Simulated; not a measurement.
# Th²⁺ in [Rn] 5f1 6f1: an all-electron calculation

What are the levels of the thorium ion Th2+, how large are its shells, and how does its energy divide?

Method: scalar-relativistic Kohn-Sham, RPBE, spin-polarised, spherical densities, finite nucleus; open shells are filled with parallel spins first. Code: a radial shooting solver on a logarithmic mesh, Libxc functionals.

**1. What is computed**

- element: thorium (Z = 90)
- charge: +2
- electrons: 88
- configuration: [Rn] 5f1 6f1
- nuclear rms radius: 5.7848 fm

Outer shells as boxes (Hund's rule):

Th²⁺
```
[Rn] core
5f [↑ ][  ][  ][  ][  ][  ][  ]
6f [↑ ][  ][  ][  ][  ][  ][  ]
```

In the logs a row gives level, spin channel, occupation and eigenvalue; Etot, Ekin, Encl (electron-nucleus), Eh (Hartree) and Exc are energies, all in hartree; err is the last residual, it the number of iterations.

**2. The calculation**

Settings of this run:

```text
Z 90
configuration [Rn] 5f1 6f1
relativity scalar-relativistic
functional rpbe,pbe
spin polarised
nucleus finite rms 5.7848 fm
c 137.035999084
```

Command:

```sh
> python run_ks.py task.json out
```

The same process makes all the runs of this session.

Log:

```text
1s      1   1.0000       -4039.72461983
2s      1   1.0000        -749.59667195
2p      1   3.0000        -627.80199674
3s      1   1.0000        -188.23361290
3p      1   3.0000        -154.20501481
3d      1   5.0000        -123.58229895
4s      1   1.0000         -47.67598473
4p      1   3.0000         -36.54341551
4d      1   5.0000         -24.96561945
4f      1   7.0000         -12.56938948
5s      1   1.0000         -10.86315868
5p      1   3.0000          -7.47774975
5d      1   5.0000          -3.82681504
5f      1   1.0000          -0.66272282
6s      1   1.0000          -2.22042046
6p      1   3.0000          -1.40457037
6f      1   1.0000          -0.23042882
1s      2   1.0000       -4039.72465035
2s      2   1.0000        -749.59669028
2p      2   3.0000        -627.80201610
3s      2   1.0000        -188.23092628
3p      2   3.0000        -154.20223265
3d      2   5.0000        -123.58018723
4s      2   1.0000         -47.67420602
4p      2   3.0000         -36.54197828
4d      2   5.0000         -24.96409387
4f      2   7.0000         -12.56686566
5s      2   1.0000         -10.85409240
5p      2   3.0000          -7.46482138
5d      2   5.0000          -3.80883447
5f      2   0.0000          -0.64166154
6s      2   1.0000          -2.19730999
6p      2   3.0000          -1.38473141
6f      2   0.0000          -0.18110146
Etot -26433.13327974022
Ekin 30777.242853815464
Encl -66587.74667414818
Eh 9831.073020127642
Exc -453.7024795351505
err 1.4142411021023926e-08
it 18
```

Residual by iteration: 1.8e+01, 8.8e+00, 1.1e+00, 2.5e-01, 6.6e-02, 3.1e-02, 1.3e-03, 5.8e-04, 3.4e-04, 6.7e-05, 1.9e-05, 6.6e-06, 4.0e-07, 1.6e-07, 9.1e-08, 3.9e-08, 1.4e-08, 1.4e-08.

**3. Radial structure**

Sizes of the orbitals, from the radial functions (bohr):

```csv
level,occupation,energy (eV),<r>,outermost maximum (interpolated),90 % within,nodes
1s down,1,-109927,0.01410,0.00845,0.0261,0
1s up,1,-109927,0.01410,0.00845,0.0261,0
2s down,1,-20398,0.05923,0.0500,0.0924,1
2s up,1,-20398,0.05923,0.0500,0.0924,1
2p down,3,-17083.4,0.05487,0.0424,0.0897,0
2p up,3,-17083.4,0.05487,0.0424,0.0897,0
3s up,1,-5122.1,0.1528,0.141,0.224,2
3s down,1,-5122.0,0.1528,0.141,0.224,2
3p up,3,-4196.1,0.1565,0.143,0.234,1
3p down,3,-4196.1,0.1565,0.143,0.234,1
3d up,5,-3362.8,0.1422,0.117,0.220,0
3d down,5,-3362.8,0.1422,0.117,0.220,0
4s up,1,-1297.3,0.3318,0.315,0.474,3
4s down,1,-1297.3,0.3318,0.315,0.474,3
4p up,3,-994.40,0.3564,0.336,0.515,2
4p down,3,-994.36,0.3564,0.336,0.515,2
4d up,5,-679.35,0.3706,0.339,0.549,1
4d down,5,-679.31,0.3706,0.339,0.549,1
4f up,7,-342.03,0.3702,0.296,0.576,0
4f down,7,-341.96,0.3702,0.296,0.576,0
5s up,1,-295.60,0.6982,0.660,0.986,4
5s down,1,-295.35,0.6978,0.660,0.985,4
5p up,3,-203.48,0.7860,0.733,1.12,3
5p down,3,-203.13,0.7854,0.733,1.12,3
5d up,5,-104.13,0.9326,0.835,1.36,2
5d down,5,-103.64,0.9316,0.835,1.36,2
6s up,1,-60.421,1.544,1.42,2.19,5
6s down,1,-59.792,1.546,1.42,2.19,5
6p up,3,-38.220,1.869,1.69,2.67,4
6p down,3,-37.680,1.875,1.69,2.68,4
5f up,1,-18.034,1.583,1.17,2.55,1
5f down,0,-17.461,1.596,1.17,2.58,1
6f up,1,-6.270,6.200,5.78,8.80,2
```

Radial density 4πr²ρ:

| r (bohr) | 4πr²ρ (e/bohr) |
| --- | --- |
| 0.000775 | 13.93 |
| 0.00128 | 27.24 |
| 0.00211 | 49.56 |
| 0.00346 | 81.74 |
| 0.00568 | 115.3 |
| 0.00941 | 129.0 |
| 0.0155 | 115.7 |
| 0.0254 | 129.9 |
| 0.0417 | 175.2 |
| 0.0690 | 142.4 |
| 0.113 | 166.2 |
| 0.186 | 111.5 |
| 0.305 | 119.6 |
| 0.506 | 50.00 |
| 0.830 | 30.21 |
| 1.36 | 10.88 |
| 2.24 | 3.696 |
| 3.71 | 0.2487 |
| 6.09 | 0.2218 |
| 9.99 | 0.03226 |

Electron localisation function: r (bohr), ELF and a bar.

```
 0.000559  1.00 ##############################
 0.000917  1.00 ##############################
  0.00151  1.00 ##############################
  0.00249  1.00 ##############################
  0.00409  1.00 ##############################
  0.00672  0.98 #############################
   0.0110  0.81 ########################
   0.0183  0.35 ###########
   0.0300  0.57 #################
   0.0493  0.70 #####################
   0.0809  0.36 ###########
    0.134  0.71 #####################
    0.220  0.32 #########
    0.361  0.70 #####################
    0.593  0.36 ###########
    0.982  0.53 ################
     1.61  0.57 #################
     2.65  0.42 #############
     4.35  0.01 
     7.20  0.02 #
```

Slater integrals of the outer shells (eV):

| integral | shells | value |
| --- | --- | --- |
| F0 | 6f, 6f | 3.955 |
| F2 | 6f, 6f | 2.227 |
| F4 | 6f, 6f | 1.523 |
| F6 | 6f, 6f | 1.141 |
| F0 | 6f, 5f | 5.043 |
| F2 | 6f, 5f | 0.762 |
| F4 | 6f, 5f | 0.302 |
| F6 | 6f, 5f | 0.184 |
| G0 | 6f, 5f | 0.237 |
| G2 | 6f, 5f | 0.251 |

X-ray form factor f at sin θ/λ (1/Å): 0.05: 86.48, 0.15: 79.65, 0.25: 71.12, 0.4: 60.08, 0.6: 49.13, 1: 34.36, 1.5: 23.38.

**4. What came out**

| quantity | value |
| --- | --- |
| total energy | -26433.1333 hartree |
| exchange-correlation share of it | 1.72 % |
| −T/E | 1.1643 |
| highest occupied level | 6f up, -6.270 eV |
| most extended occupied level | 6f up, <r> = 6.20 bohr |
| radius at density 0.001 e/bohr³ | 3.96 bohr |
| maxima of the radial density | 5 |

The radial density shows 5 maxima for 6 occupied principal shells; where shells overlap, one shows as a shoulder or not at all. Relativity lifts −T/E to 1.164. This is not the tabulated ground configuration, so its levels and sizes aren't those of the ground state, and no measured value stands beside it.

The run behind this took 0.41 s of wall time on one thread (processor not recorded).
